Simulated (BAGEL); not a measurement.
**C2H4O2Si (SMILES O[SiH]1C=CO1): B3LYP/6-31G(d) (density fitting with qzvpp-jkfit, spherical functions)**

Aim: the energy change on altering one bond length of C2H4O2Si at B3LYP/6-31G* (density fitting with qzvpp-jkfit, spherical functions), from 2 runs. 

The calculation is run with BAGEL 1.2.2.

3 further runs of the same task are left out: 3 set aside as unsound or not needed.

## Step 1: The system as given

C2H4O2Si: 9 atoms, total charge 0, spin state singlet. SMILES: `O[SiH]1C=CO1`. Geometry: relaxed at GFN2-xTB. This is one conformer, not always the lowest.

Bond lengths: O1–Si2 1.614 Å, Si2–C3 1.890 Å, C3–C4 1.333 Å, Si2–O5 1.711 Å, C4–O5 1.381 Å, O1–H6 0.955 Å, Si2–H7 1.442 Å, C3–H8 1.071 Å, C4–H9 1.076 Å. Some angles: O1–Si2–C3 125.1°, O1–Si2–O5 113.7°, C3–Si2–O5 74.7°, Si2–C3–C4 85.8°, C3–C4–O5 107.6°, Si2–O5–C4 91.8°, O1–Si2–H7 105.8°, C3–Si2–H7 120.9°, O5–Si2–H7 112.6°, Si2–O1–H6 121.2°.

## Step 2: A single-point energy at B3LYP/6-31G(d) (density fitting with qzvpp-jkfit, spherical functions)

input.json reads:

```json
{ "bagel": [

{
  "title": "molecule",
  "basis": "6-31gs.json",
  "df_basis": "qzvpp-jkfit",
  "angstrom": true,
  "geometry": [
    { "atom": "O", "xyz": [   -0.243540,    1.671680,    1.338390 ] },
    { "atom": "Si", "xyz": [    0.263790,    0.856590,    0.040660 ] },
    { "atom": "C", "xyz": [    0.713060,   -0.979520,    0.016470 ] },
    { "atom": "C", "xyz": [   -0.378020,   -1.135350,   -0.733540 ] },
    { "atom": "O", "xyz": [   -0.997300,    0.094790,   -0.828980 ] },
    { "atom": "H", "xyz": [   -0.963080,    1.347620,    1.876610 ] },
    { "atom": "H", "xyz": [    0.993230,    1.809170,   -0.759750 ] },
    { "atom": "H", "xyz": [    1.460340,   -1.699680,    0.282000 ] },
    { "atom": "H", "xyz": [   -0.848480,   -1.965300,   -1.231860 ] }
  ]
},
{ "title": "ks", "xc_func": "b3lyp" },
{ "title": "print", "file": "orbitals.molden", "orbitals": true }

]}
```

The basis set 6-31G* is read from a file made from the Basis Set Exchange's data (not shown).

Started as:

```
$ BAGEL_NUM_THREADS=1 BAGEL input.json > input.out
```

The program printed:

```text
* using 1 threads per process

  ===============================================================
  ===============================================================

  *** Geometry ***

  { "atom" : "O", "xyz" : [     -0.460224,      3.159017,      2.529191 ] },
  { "atom" : "Si", "xyz" : [      0.498491,      1.618721,      0.076836 ] },
  { "atom" : "C", "xyz" : [      1.347488,     -1.851025,      0.031124 ] },
  { "atom" : "C", "xyz" : [     -0.714354,     -2.145501,     -1.386190 ] },
  { "atom" : "O", "xyz" : [     -1.884624,      0.179127,     -1.566545 ] },
  { "atom" : "H", "xyz" : [     -1.819957,      2.546633,      3.546279 ] },
  { "atom" : "H", "xyz" : [      1.876933,      3.418836,     -1.435719 ] },
  { "atom" : "H", "xyz" : [      2.759643,     -3.211930,      0.532903 ] },
  { "atom" : "H", "xyz" : [     -1.603395,     -3.713879,     -2.327878 ] },

  Number of auxiliary basis functions:      504

  Since a DF basis is specified, we compute 2- and 3-index integrals:
    o Being stored without compression. Storage requirement is 0.027 GB

  Number of basis functions:       82
  Number of electrons      :       46

    * METHOD: MOLECULE                             0.22

  *** Kohn-Sham DFT ***

    * Removing 17535 points whose weight is below 1.00e-10
    * Grid points: 116619

  === Nuclear Repulsion ===
   228.0241248989

       - DIIS with orbital gradients will be used.

  === KS iteration (b3lyp / 6-31gs.json) ===
      0       -484.30236700          0.13823969           0.32
      1       -447.89375077          0.18807904           0.30
      2       -458.91452184          0.18275063           0.31
      3       -499.26085039          0.15761426           0.31
      4       -503.70469904          0.13743152           0.31
      5       -517.70943118          0.04068607           0.31
      6       -518.16651096          0.02708267           0.30
      7       -518.41194452          0.01754416           0.30
      8       -518.55484473          0.00541302           0.30
      9       -518.56678665          0.00219887           0.30
     10       -518.56873700          0.00051536           0.30
     11       -518.56882683          0.00025498           0.30
     12       -518.56885360          0.00006565           0.30
     13       -518.56885539          0.00001807           0.30
     14       -518.56885549          0.00001284           0.32
     15       -518.56885556          0.00000359           0.31
     16       -518.56885557          0.00000110           0.31
     17       -518.56885557          0.00000027           0.31
     18       -518.56885557          0.00000010           0.31
     19       -518.56885557          0.00000003           0.32
     20       -518.56885557          0.00000001           0.31
    * SCF iteration converged.

    * Permanent dipole moment:
           (    0.019318,     0.368560,    -0.393238) a.u.

    * METHOD: KS                                   6.98

    * METHOD: PRINT                                0.01

  ===============================================================
```

It took 7.5 s on 1 thread of Arm Neoverse V2, shared host; peak memory 0.46 GiB.

## Step 3: The distorted shape at the same level

dft.json reads:

```json
{ "bagel" : [

{
  "title" : "molecule",
  "basis" : "6-31gs.json",
  "df_basis" : "qzvpp-jkfit",
  "angstrom" : true,
  "geometry" : [
    { "atom" : "O", "xyz" : [   -0.319637,    1.793940,    1.533044 ] },
    { "atom" : "Si", "xyz" : [    0.263790,    0.856590,    0.040660 ] },
    { "atom" : "C", "xyz" : [    0.713060,   -0.979520,    0.016470 ] },
    { "atom" : "C", "xyz" : [   -0.378020,   -1.135350,   -0.733540 ] },
    { "atom" : "O", "xyz" : [   -0.997300,    0.094790,   -0.828980 ] },
    { "atom" : "H", "xyz" : [   -1.039177,    1.469880,    2.071264 ] },
    { "atom" : "H", "xyz" : [    0.993230,    1.809170,   -0.759750 ] },
    { "atom" : "H", "xyz" : [    1.460340,   -1.699680,    0.282000 ] },
    { "atom" : "H", "xyz" : [   -0.848480,   -1.965300,   -1.231860 ] }
  ]
},
{ "title" : "ks", "xc_func" : "b3lyp", "charge" : 0 },
{ "title" : "print", "file" : "orbitals.molden", "orbitals" : true }

]}
```

The basis set 6-31G* is read from a file made from the Basis Set Exchange's data (not shown).

Started as:

```
$ BAGEL_NUM_THREADS=1 BAGEL dft.json > dft.out
```

The program printed:

```text
* using 1 threads per process

  ===============================================================
  ===============================================================

  *** Geometry ***

  { "atom" : "O", "xyz" : [     -0.604026,      3.390055,      2.897033 ] },
  { "atom" : "Si", "xyz" : [      0.498491,      1.618721,      0.076836 ] },
  { "atom" : "C", "xyz" : [      1.347488,     -1.851025,      0.031124 ] },
  { "atom" : "C", "xyz" : [     -0.714354,     -2.145501,     -1.386190 ] },
  { "atom" : "O", "xyz" : [     -1.884624,      0.179127,     -1.566545 ] },
  { "atom" : "H", "xyz" : [     -1.963760,      2.777671,      3.914122 ] },
  { "atom" : "H", "xyz" : [      1.876933,      3.418836,     -1.435719 ] },
  { "atom" : "H", "xyz" : [      2.759643,     -3.211930,      0.532903 ] },
  { "atom" : "H", "xyz" : [     -1.603395,     -3.713879,     -2.327878 ] },

  Number of auxiliary basis functions:      504

  Since a DF basis is specified, we compute 2- and 3-index integrals:
    o Being stored without compression. Storage requirement is 0.027 GB

  Number of basis functions:       82
  Number of electrons      :       46

    * METHOD: MOLECULE                             0.22

  *** Kohn-Sham DFT ***

    * Removing 17139 points whose weight is below 1.00e-10
    * Grid points: 117015

  === Nuclear Repulsion ===
   220.7139616199

       - DIIS with orbital gradients will be used.

  === KS iteration (b3lyp / 6-31gs.json) ===
      0       -486.56127034          0.14667839           0.33
      1       -475.14004534          0.16177947           0.32
      2       -476.23327253          0.19562388           0.32
      3       -511.96709372          0.10040841           0.31
      4       -513.81663030          0.08978302           0.31
      5       -517.61039490          0.04221188           0.31
      6       -518.18254850          0.02651181           0.31
      7       -518.49109676          0.01109864           0.32
      8       -518.52139162          0.00774652           0.32
      9       -518.54933525          0.00093168           0.31
     10       -518.54965674          0.00049257           0.31
     11       -518.54977459          0.00008204           0.31
     12       -518.54977667          0.00004783           0.31
     13       -518.54977769          0.00000941           0.31
     14       -518.54977772          0.00000396           0.31
     15       -518.54977773          0.00000256           0.31
     16       -518.54977773          0.00000058           0.31
     17       -518.54977773          0.00000016           0.31
     18       -518.54977773          0.00000009           0.31
     19       -518.54977773          0.00000002           0.31
     20       -518.54977773          0.00000001           0.31
    * SCF iteration converged.

    * Permanent dipole moment:
           (   -0.117908,     0.600031,    -0.052299) a.u.

    * METHOD: KS                                   7.15

    * METHOD: PRINT                                0.01

  ===============================================================
```

Wall time 7.8 s (1 thread of Arm Neoverse V2, shared host); peak memory 0.46 GiB.

## Step 4: Results

At B3LYP/6-31G* (density fitting with qzvpp-jkfit, spherical functions):

| quantity | value |
| --- | --- |
| first shape: total energy | -518.56886 Eh |
| first shape: dipole moment | 1.37 D |
| first shape: HOMO energy | -6.16 eV |
| first shape: LUMO energy | 0.00 eV |
| first shape: HOMO–LUMO gap | 6.16 eV |
| distorted shape: total energy | -518.54978 Eh |
| distorted shape: dipole moment | 1.56 D |
| distorted shape: HOMO energy | -6.41 eV |
| distorted shape: LUMO energy | -0.39 eV |
| distorted shape: HOMO–LUMO gap | 6.02 eV |
| energy change with the O1–Si2 bond stretched from 1.614 to 1.856 Å | 0.519 eV |

**Reading.** With the O1–Si2 bond stretched from 1.614 to 1.856 Å the energy rises by 0.52 eV (50.1 kJ/mol). The first shape isn't relaxed at this level, so the change isn't measured from a minimum.
